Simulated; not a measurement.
# ZnS (NiAs type): from bands to localised orbitals

Aim: build maximally localised Wannier functions for ZnS (NiAs type) from several sets of trial orbitals, and check spreads and centres, and how well the models interpolate the bands. Plan: PBE, anion s p, 6×6×4; PBE, anion s p, 6×6×2; PBE, anion s p, 12×12×4; PBE, anion p, 6×6×4; PBE, metal d and anion p, 6×6×4; PBE, metal d, 6×6×4; r2SCAN, anion s p, 6×6×4; HSE06, anion s p, 6×6×4; HSE06, anion p, 6×6×4 (level, trial orbitals, Wannier mesh).

Program: an electronic-structure code. Level of theory: plane waves, PAW. These are calculated values, not measurements.

3 further runs of the same task are left out: 3 that didn't finish.

## (1) The system as given

It takes space group P6_3/mmc (No. 194, hexagonal). Conventional cell: a = 3.590 Å, b = 3.590 Å, c = 5.880 Å, α = 90.00°, β = 90.00°, γ = 120.00°. Zn (site symmetry -3m) is surrounded by 6 S at 2.54 Å. S (site symmetry -6m2) has 6 Zn at 2.54 Å as nearest neighbours.

Coordinates:

```cif
data_structure
_symmetry_space_group_name_H-M 'P 1'
_symmetry_Int_Tables_number 1
_cell_length_a 3.5896
_cell_length_b 3.5896
_cell_length_c 5.8800
_cell_angle_alpha 90.000
_cell_angle_beta 90.000
_cell_angle_gamma 120.000
_cell_volume 65.61
loop_
_atom_site_label
_atom_site_type_symbol
_atom_site_fract_x
_atom_site_fract_y
_atom_site_fract_z
_atom_site_occupancy
Zn1 Zn 0.00000 0.00000 0.00000 1
Zn2 Zn 0.00000 0.00000 0.50000 1
S1 S 0.33333 0.66667 0.25000 1
S2 S 0.66667 0.33333 0.75000 1
```

The cell was relaxed beforehand with r2SCAN; those runs aren't shown.

## (2) PBE, anion s p, 6×6×4

File input.yaml:

```yaml
crystal:
  lattice:
    - [3.5895904813, 0.0, 0.0]
    - [-1.7947952406, 3.108676546, 0.0]
    - [0.0, 0.0, 5.879997321]
  atoms:
    - { symbol: Zn, position: [0.0, 0.0, 0.0] }
    - { symbol: Zn, position: [0.0, 0.0, 0.5] }
    - { symbol: S, position: [0.3333333333, 0.6666666667, 0.25] }
    - { symbol: S, position: [0.6666666667, 0.3333333333, 0.75] }
kpoints:
  mp_grid: { grid: [6, 6, 4] }
  band_path:
    path:
      - [[0.0, 0.0, 0.0], [0.5, 4.701484580513e-17, 0.0], [0.3333333333333, 0.3333333333333, 0.0], [0.0, 0.0, 0.0], [0.0, 0.0, 0.5], [0.5, 4.701484580513e-17, 0.5], [0.3333333333333, 0.3333333333333, 0.5], [0.0, 0.0, 0.5]]
      - [[0.5, 4.701484580513e-17, 0.5], [0.5, 4.701484580513e-17, 0.0]]
      - [[0.3333333333333, 0.3333333333333, 0.5], [0.3333333333333, 0.3333333333333, 0.0]]
    npoints: 10
hamiltonian:
  xc: pbe
scf:
  occupations: { method: fixed }
  n_extra_bands: 6
output:
  forces: false
  stress: false
  eigenvalues: true
  wannier:
    kmesh: [6, 6, 4]
    projections: [{ species: S, l: s, shell: 3 }, { species: S, l: p, shell: 3 }]
    minimise: true
    write_hr: true
    conv_tol: 1.0e-08
    max_iter: 3000
  write_density: true
  write_potential: true
  elf: true
  volumetric_format: npy
```

Started as:

```
$ dft run input.yaml --threads 4 --pin off --max-ram 3686MiB --backend cpu --events-out ev --progress --plain --runs-dir out
```

The program printed:

```text
Warning: RAYON_NUM_THREADS=4 ignored (pool sized by the plan → 4); use --threads N
scf.n_extra_bands = 6 over 18 filled bands (N_el = 36.0): the run solves 24 bands
Engine: dft, aarch64-unknown-linux-gnu
Pseudopotentials: kind: paw
Pseudopotential: Zn, paw, valence charge 12, recommended cutoff 420 eV (normal), Zn.paw
Pseudopotential: S, paw, valence charge 6, recommended cutoff 420 eV (normal), S.paw
Functional definition: PBE
  parameter kappa = 0.804
  parameter beta = 0.06672455060314922
  exchange = pbe_x(kappa = kappa, mu = beta*pi^2/3)
  correlation = pbe_c(beta = beta)
Crystal: 4 atoms, lattice volume = 65.614 Å³
Basis set: ecut = 420 eV, 1285 PW (Γ)
Bands: 24, of which v1, the nominal top of the filled ones, is band 18 counted from 1 (17 counted from 0)
Symmetry: 24 space group operations
Space group: P63/mmc (ITA 194), of the structure as read, at distance tolerance 4.0e-5 Å
k-points: 21 of 144
Non-local potential: Zn, projectors of the file, l = 0: 2, l = 1: 2, l = 2: 3, l = 3: 1
Non-local potential: S, projectors of the file, l = 0: 2, l = 1: 2, l = 2: 2
PAW form: soft (Blöchl's): semilocal exchange-correlation on the pseudo side does not see the compensation charge
PAW one-centre angular grid: Zn, 590 points (default); XC on 64 Gauss nodes
PAW one-centre angular grid: S, 110 points (default); XC on 64 Gauss nodes
Initial density: superposition of atomic densities (neutral atoms: chi_scale 0, normalization atom), corrected by the library's trained network
Initial wavefunctions: pseudopotential atomic-orbital guess
Functional: x = pbe(κ = 0.804, μ = 0.2195149727645171), c = pbe(β = 0.06672455060314922)
SCF iter   1: F=—  HF=-8444.087802 eV  |F-HF|=—  |Δ(HF+E_count)|=         —  Δρ=2.65e-3  dr2=6.78e-3  ethr=1.77e-3  ⟨swp⟩=4.8  Hψ=2014  notcnv=0  defer=82
preconditioner: auto → Resta (q_TF=auto, 2.469 Å⁻¹)  ε∞=6.8  [insulator: Δε(μ)=0.423 eV  Ē_g=11.406 eV  n_scr=22 (ndim 8)  ℏωp=27.5 eV  f_vac=0.000  ε∞_Penn≈6.8]
SCF iter   2: F=—  HF=-8444.086661 eV  |F-HF|=—  |Δ(HF+E_count)|=   1.14e-3  Δρ=1.21e-3  dr2=9.65e-4  ethr=1.88e-5  ⟨swp⟩=2.3  Hψ=1032  notcnv=0  defer=84
SCF iter   3: F=—  HF=-8444.086548 eV  |F-HF|=—  |Δ(HF+E_count)|=   1.13e-4  Δρ=5.88e-4  dr2=2.77e-4  ethr=2.68e-6  ⟨swp⟩=2.0  Hψ=844  notcnv=0  defer=84
SCF iter   4: F=—  HF=-8444.086470 eV  |F-HF|=—  |Δ(HF+E_count)|=   7.81e-5  Δρ=2.31e-4  dr2=3.45e-5  ethr=7.69e-7  ⟨swp⟩=2.0  Hψ=811  notcnv=0  defer=64
SCF iter   5: F=—  HF=-8444.086465 eV  |F-HF|=—  |Δ(HF+E_count)|=   4.88e-6  Δρ=6.35e-5  dr2=2.52e-6  ethr=9.59e-8  ⟨swp⟩=2.1  Hψ=826  notcnv=0  defer=38
SCF iter   6: F=-8444.086465 eV  HF=-8444.086465 eV  |F-HF|=2.01e-8  |Δ(HF+E_count)|=   2.63e-7  Δρ=1.07e-5  dr2=8.46e-8  ethr=2.78e-10  ⟨swp⟩=6.1  Hψ=2314  notcnv=0
SCF 1 converged in 6 iterations: F = -8444.086465 eV  dr2 = 8.46e-8
NSCF: frozen V_eff on 93 k-points
NSCF: frozen V_eff on 25 k-points
the Wannier pass solved 25 of the 144 points of its mesh, and has the states at the others by symmetry: states obtained by the crystal's operations at points that were solved too leave a residual of 2.59e-13 eV (read by the count's bands and the next), within 5.56e-6 eV
SCF converged after 6 iterations
Free energy (F): -8444.086465 eV
Harris-Foulkes:  -8444.086465 eV  (|F-HF|=2.01e-8)
Internal energy: -8444.086465 eV  (E = F + TS)
E sigma→0 (E₀):  -8444.086465 eV
Fermi energy:    8.380961 eV
--- Per-component energies (eV) ---
  E_band       = 91.982537
  E_kinetic    = 476.877500
  E_local      = -3665.539340  (includes V_loc(G=0)·N_el)
  E_nonlocal   = 1291.306066
  E_hartree    = 1540.896166
  E_xc         = -467.907090
  E_vxc        = -278.171455  (∫ρ·V_xc dr)
  E_paw        = -4862.572114  (= ΣΔE_a)
  E_vpaw       = -814.283096  (= ΣTr[D̂ρ^β])
  E_aug_tail   = -0.000750  (compensation charges beyond the density's cutoff)
  E_ewald      = -2757.146901
  E_smearing   = -0.000000  (= −TS)
  E_closure    = 0.000000  (closes the sum)
  Σ components = -8444.086465   (vs F -8444.086465, Δ=0.00e0)
--- Band table (eV; the first three rows and the last of 21) ---
  k-point 0: bands = ["-5.5232", "-3.8442", "1.1854", "1.6522", "1.6522", "1.7417", "2.0322", "2.0322", "2.0455", "2.0455", "2.2539", "2.2539", "3.1831", "7.6646", "7.6646", "7.7634", "8.2760", "8.2760", "9.9576", "12.0297", "14.9863", "14.9863", "16.7580", "16.9170"]
  k-point 1: bands = ["-5.3408", "-4.1887", "1.5470", "1.7110", "1.7110", "1.7892", "1.9948", "1.9948", "2.0564", "2.0564", "2.2062", "2.2062", "3.4230", "6.4260", "7.7778", "7.7778", "8.2099", "8.2099", "11.0509", "12.1467", "14.9472", "14.9472", "16.0277", "16.0277"]
  k-point 2: bands = ["-4.8367", "-4.8367", "1.8356", "1.8356", "1.8556", "1.8556", "1.8556", "1.8556", "2.1210", "2.1210", "2.1210", "2.1210", "4.5749", "4.5749", "8.0176", "8.0176", "8.0176", "8.0176", "12.0704", "12.0704", "15.1736", "15.1736", "15.1736", "15.1736"]
  k-point 20: bands = ["-3.5776", "-3.5776", "1.6797", "1.6797", "1.9063", "1.9063", "1.9337", "1.9337", "2.1424", "2.1424", "2.4592", "2.4592", "3.2600", "3.2600", "4.2422", "4.2422", "7.9843", "7.9843", "12.0879", "12.0879", "12.8619", "12.8619", "16.3308", "16.3308"]
Wannier search: line search 1 of at most 3000: gauge-dependent spread (as the search counts it) 3.2635430 Å², largest recent change 8.6e-1 Å² and fall left 5.1e-3 Å² against conv_tol 1.0e-8 Å², 0 stops escaped
```

Run time: 4.3 s. Hardware: 4 threads of Arm Neoverse N1, shared host; peak memory 0.36 GiB.

wannier.win, as written (k points left out):

```
! dft wannier90 interface
! projections by site (counted from 0) and shell: 2 3S, 3 3S, 2 3P, 3 3P
! states of the run's bands (counted from 1): 1-2, 13-18
! their least projectability: 0.4526
num_bands = 8
num_wann  = 8
num_iter  = 2000
conv_tol = 1e-8
conv_window = 5
guiding_centres = true
write_hr = true

begin unit_cell_cart
Ang
  3.589590481306576  -2.886751639872606e-11  0.0
  -1.794795240628288  3.1086765460087387  0.0
  0.0  0.0  5.879997321
end unit_cell_cart

begin atoms_frac
Zn  0.0  0.0  0.0
Zn  0.0  0.0  0.5
S  0.3333333333333333  0.6666666666666666  0.25
S  0.6666666666666666  0.3333333333333333  0.75
end atoms_frac

mp_grid = 6 6 4
```

wannier.win names the bands that the functions span: 1-2, 13-18 (counted from 1; 18 are filled).

The head of wannier.spreads.toml:

```toml
omega_i_ang2 = 20.57154508642344
omega_d_ang2 = 0.051606682878224674
omega_od_ang2 = 1.529996887194377
omega_total_ang2 = 22.153148656496043
least_projectability = 0.4526019705599271
b_vectors_match_mmn = true
n_iter = 32
converged = true
rejected_fitted_steps = 1
```

The functions (centres in Å, on-site energies from the top of the filled bands):

| n | x | y | z | spread (Å²) | on-site (eV) | nearest atoms | distance (Å) |
| --- | --- | --- | --- | --- | --- | --- | --- |
| 1 | 0.000 | 2.072 | 1.847 | 3.160 | -4.306 | S3 | 0.38 |
| 2 | 2.280 | 0.756 | 4.533 | 2.639 | -5.351 | S4 | 0.57 |
| 3 | 0.486 | 2.353 | 1.347 | 2.639 | -5.351 | S3 | 0.57 |
| 4 | -0.486 | 2.353 | 1.347 | 2.639 | -5.351 | S3 | 0.57 |
| 5 | 0.000 | 1.512 | 1.347 | 2.639 | -5.351 | S3 | 0.57 |
| 6 | 1.795 | 1.036 | 4.033 | 3.160 | -4.306 | S4 | 0.38 |
| 7 | 1.309 | 0.756 | 4.533 | 2.639 | -5.351 | S4 | 0.57 |
| 8 | 1.795 | 1.597 | 4.533 | 2.639 | -5.351 | S4 | 0.57 |

The largest hoppings ⟨m, 0|H|n, R⟩, one of each Hermitian pair (signs follow the phases of the functions):

| m | n | R | distance (Å) | t (eV) |
| --- | --- | --- | --- | --- |
| 7 | 8 | 0 0 0 | 0.97 | 2.674 |
| 2 | 7 | 0 0 0 | 0.97 | 2.674 |
| 2 | 8 | 0 0 0 | 0.97 | -2.674 |
| 3 | 5 | 0 0 0 | 0.97 | -2.674 |
| 3 | 4 | 0 0 0 | 0.97 | -2.674 |
| 4 | 5 | 0 0 0 | 0.97 | -2.674 |
| 1 | 3 | 0 0 0 | 0.75 | 2.087 |
| 1 | 5 | 0 0 0 | 0.75 | 2.087 |
| 1 | 4 | 0 0 0 | 0.75 | 2.087 |
| 6 | 7 | 0 0 0 | 0.75 | -2.087 |
| 6 | 8 | 0 0 0 | 0.75 | 2.087 |
| 2 | 6 | 0 0 0 | 0.75 | 2.087 |
| 8 | 7 | 1 1 0 | 2.62 | 0.770 |
| 8 | 2 | 0 1 0 | 2.62 | -0.770 |

Interpolated bands at the corners of the path, eV from the top of the filled bands:

| point | e1 | e2 | e3 | e4 | e5 | e6 | e7 | e8 |
| --- | --- | --- | --- | --- | --- | --- | --- | --- |
| Γ | -13.90 | -12.23 | -5.20 | -0.72 | -0.72 | -0.62 | -0.11 | -0.11 |
| M | -12.20 | -12.06 | -4.88 | -4.59 | -3.78 | -2.55 | -2.05 | -0.11 |
| K | -11.97 | -11.97 | -5.59 | -3.71 | -2.77 | -2.77 | -2.47 | -2.47 |
| Γ | -13.90 | -12.23 | -5.20 | -0.72 | -0.72 | -0.62 | -0.11 | -0.11 |
| A | -13.22 | -13.22 | -3.81 | -3.81 | -0.36 | -0.36 | -0.36 | -0.36 |
| L | -12.11 | -12.11 | -5.42 | -5.42 | -1.55 | -1.55 | -1.50 | -1.50 |
| H | -11.96 | -11.96 | -5.12 | -5.12 | -4.14 | -4.14 | -0.40 | -0.40 |
| A | -13.22 | -13.22 | -3.81 | -3.81 | -0.36 | -0.36 | -0.36 | -0.36 |
| L | -12.11 | -12.11 | -5.42 | -5.42 | -1.55 | -1.55 | -1.50 | -1.50 |
| M | -12.20 | -12.06 | -4.88 | -4.59 | -3.78 | -2.55 | -2.05 | -0.11 |
| H | -11.96 | -11.96 | -5.12 | -5.12 | -4.14 | -4.14 | -0.40 | -0.40 |
| K | -11.97 | -11.97 | -5.59 | -3.71 | -2.77 | -2.77 | -2.47 | -2.47 |

Along the path each interpolated band stays within 0.00, 0.00, 0.04, 0.08, 0.04, 0.05, 0.06, 0.04 eV of the nearest computed level, from the lowest band up.

Density in a lattice plane of the grid's cell (edges 3.59 and 5.88 Å, at 0.000 of the third edge), which holds Zn.

Ten even steps from ' ' (0.10 e/Å³) to '@' (46.12 e/Å³):
```
==::                      ::
                            
                            
                            
                            
                            
                            
                            
==::                      ::
@@++..                  ..++
==::                      ::
                            
                            
                            
                            
                            
                            
                            
==::                      ::
@@++..                  ..++
```
Columns run along the first of these edges and rows up along the second, over one cell in 14 and 20 even steps from the bottom left corner. Atoms in the plane (fractional): Zn at (0.00, 0.00), Zn at (0.00, 0.50).

ELF in the same plane.

Values, 12 rows by 8 columns:
```
0.03 0.10 0.15 0.26 0.34 0.26 0.15 0.10
0.15 0.14 0.29 0.61 0.70 0.61 0.29 0.14
0.13 0.18 0.42 0.71 0.76 0.71 0.43 0.18
0.15 0.14 0.29 0.61 0.70 0.61 0.29 0.14
0.03 0.10 0.15 0.26 0.34 0.26 0.15 0.10
0.00 0.02 0.15 0.12 0.10 0.12 0.15 0.02
0.03 0.10 0.15 0.26 0.34 0.26 0.15 0.10
0.15 0.14 0.29 0.61 0.70 0.61 0.29 0.14
0.13 0.18 0.43 0.71 0.76 0.71 0.42 0.18
0.15 0.14 0.29 0.61 0.70 0.61 0.29 0.14
0.03 0.10 0.15 0.26 0.34 0.26 0.15 0.10
0.00 0.02 0.15 0.12 0.10 0.12 0.15 0.02
```
Columns run along the first of these edges and rows up along the second, over one cell in 8 and 12 even steps from the bottom left corner. Atoms in the plane (fractional): Zn at (0.00, 0.00), Zn at (0.00, 0.50).

Both are smooth fields of the valence electrons: close to the nuclei they are not physical.

Outside the cores ELF peaks at 0.87 in the shell around S, 0.8 Å from S.

## (3) PBE, anion s p, 6×6×2

Edit input.yaml of step 2 so:

```diff
@@ -28,3 +28,3 @@
   wannier:
-    kmesh: [6, 6, 4]
+    kmesh: [6, 6, 2]
     projections: [{ species: S, l: s, shell: 3 }, { species: S, l: p, shell: 3 }]
```

Started as:

```
$ dft run input.yaml --threads 4 --pin off --max-ram 3686MiB --backend cpu --events-out ev --progress --plain --runs-dir out
```

The program printed, cut to the lines that bear on the results:

```text
Warning: RAYON_NUM_THREADS=4 ignored (pool sized by the plan → 4); use --threads N
scf.n_extra_bands = 6 over 18 filled bands (N_el = 36.0): the run solves 24 bands
[...]
[... 4 set-up lines as earlier in the session ...]
[...]
Crystal: 4 atoms, lattice volume = 65.614 Å³
[...]
SCF converged after 6 iterations
Free energy (F): -8444.086465 eV
[...]
E sigma→0 (E₀):  -8444.086465 eV
Fermi energy:    8.380961 eV
[...]
--- Band table (eV; the first three rows and the last of 21) ---
[... band rows left out ...]
[...]
Wannier search: line search 1 of at most 3000: gauge-dependent spread (as the search counts it) 3.2590025 Å², largest recent change 7.2e-1 Å² and fall left 6.9e-3 Å² against conv_tol 1.0e-8 Å², 0 stops escaped
```

It took 3.7 s on 4 threads of Arm Neoverse N1, shared host; peak memory 0.35 GiB.

wannier.win names the bands that the functions span: 1-2, 13-18 (counted from 1; 18 are filled).

The head of wannier.spreads.toml:

```toml
omega_i_ang2 = 19.084704199852382
omega_d_ang2 = 0.08214890520315413
omega_od_ang2 = 1.551307538153161
omega_total_ang2 = 20.718160643208698
least_projectability = 0.4526019705599271
b_vectors_match_mmn = true
n_iter = 34
converged = true
rejected_fitted_steps = 1
```

The functions (centres in Å, on-site energies from the top of the filled bands):

| n | x | y | z | spread (Å²) | on-site (eV) | nearest atoms | distance (Å) |
| --- | --- | --- | --- | --- | --- | --- | --- |
| 1 | 0.496 | 2.359 | 1.584 | 2.453 | -5.501 | S3 | 0.58 |
| 2 | 1.795 | 1.036 | 4.788 | 2.999 | -3.852 | S4 | 0.38 |
| 3 | 0.000 | 2.072 | 1.092 | 2.999 | -3.852 | S3 | 0.38 |
| 4 | -0.496 | 2.359 | 1.584 | 2.453 | -5.501 | S3 | 0.58 |
| 5 | 0.000 | 1.500 | 1.584 | 2.453 | -5.501 | S3 | 0.58 |
| 6 | 1.299 | 0.750 | 4.296 | 2.453 | -5.501 | S4 | 0.58 |
| 7 | 2.291 | 0.750 | 4.296 | 2.453 | -5.501 | S4 | 0.58 |
| 8 | 1.795 | 1.609 | 4.296 | 2.453 | -5.501 | S4 | 0.58 |

Along the path each interpolated band stays within 0.03, 0.04, 0.06, 0.23, 0.24, 0.06, 0.34, 0.11 eV of the nearest computed level, from the lowest band up.

## (4) PBE, anion s p, 12×12×4

Edit input.yaml of step 3 so:

```diff
@@ -28,3 +28,3 @@
   wannier:
-    kmesh: [6, 6, 2]
+    kmesh: [12, 12, 4]
     projections: [{ species: S, l: s, shell: 3 }, { species: S, l: p, shell: 3 }]
@@ -34,5 +34 @@
     max_iter: 3000
-  write_density: true
-  write_potential: true
-  elf: true
-  volumetric_format: npy
```

Started as:

```
$ dft run input.yaml --threads 4 --pin off --max-ram 3686MiB --backend cpu --events-out ev --progress --plain --runs-dir out
```

The program printed, cut to the lines that bear on the results:

```text
Warning: RAYON_NUM_THREADS=4 ignored (pool sized by the plan → 4); use --threads N
scf.n_extra_bands = 6 over 18 filled bands (N_el = 36.0): the run solves 24 bands
[...]
[... 4 set-up lines as earlier in the session ...]
[...]
Crystal: 4 atoms, lattice volume = 65.614 Å³
[...]
SCF converged after 6 iterations
Free energy (F): -8444.086465 eV
[...]
E sigma→0 (E₀):  -8444.086465 eV
Fermi energy:    8.380961 eV
[...]
--- Band table (eV; the first three rows and the last of 21) ---
[... band rows left out ...]
[...]
Wannier search: line search 1 of at most 3000: gauge-dependent spread (as the search counts it) 3.2405746 Å², largest recent change 1.1e0 Å² and fall left 2.5e-3 Å² against conv_tol 1.0e-8 Å², 0 stops escaped
```

It took 7.8 s on 4 threads of Arm Neoverse N1, shared host; peak memory 0.55 GiB.

wannier.win names the bands that the functions span: 1-2, 13-18 (counted from 1; 18 are filled).

The head of wannier.spreads.toml:

```toml
omega_i_ang2 = 22.36178331452902
omega_d_ang2 = 0.06154808251620647
omega_od_ang2 = 1.3958326815286746
omega_total_ang2 = 23.819164078573902
least_projectability = 0.4526019705599271
b_vectors_match_mmn = true
n_iter = 28
converged = true
rejected_fitted_steps = 0
```

The functions (centres in Å, on-site energies from the top of the filled bands):

| n | x | y | z | spread (Å²) | on-site (eV) | nearest atoms | distance (Å) |
| --- | --- | --- | --- | --- | --- | --- | --- |
| 1 | -0.477 | 2.348 | 1.590 | 2.862 | -5.386 | S3 | 0.56 |
| 2 | 2.272 | 0.761 | 4.530 | 2.862 | -5.386 | S4 | 0.56 |
| 3 | 0.000 | 2.072 | 1.102 | 3.324 | -4.205 | S3 | 0.37 |
| 4 | 0.477 | 2.348 | 1.590 | 2.862 | -5.386 | S3 | 0.56 |
| 5 | 0.000 | 1.521 | 1.590 | 2.862 | -5.386 | S3 | 0.56 |
| 6 | 1.795 | 1.036 | 4.042 | 3.324 | -4.205 | S4 | 0.37 |
| 7 | 1.318 | 0.761 | 4.530 | 2.862 | -5.386 | S4 | 0.56 |
| 8 | 1.795 | 1.587 | 4.530 | 2.862 | -5.386 | S4 | 0.56 |

Along the path each interpolated band stays within 0.00, 0.00, 0.03, 0.05, 0.02, 0.02, 0.06, 0.01 eV of the nearest computed level, from the lowest band up.

[end of part 1 of 3]
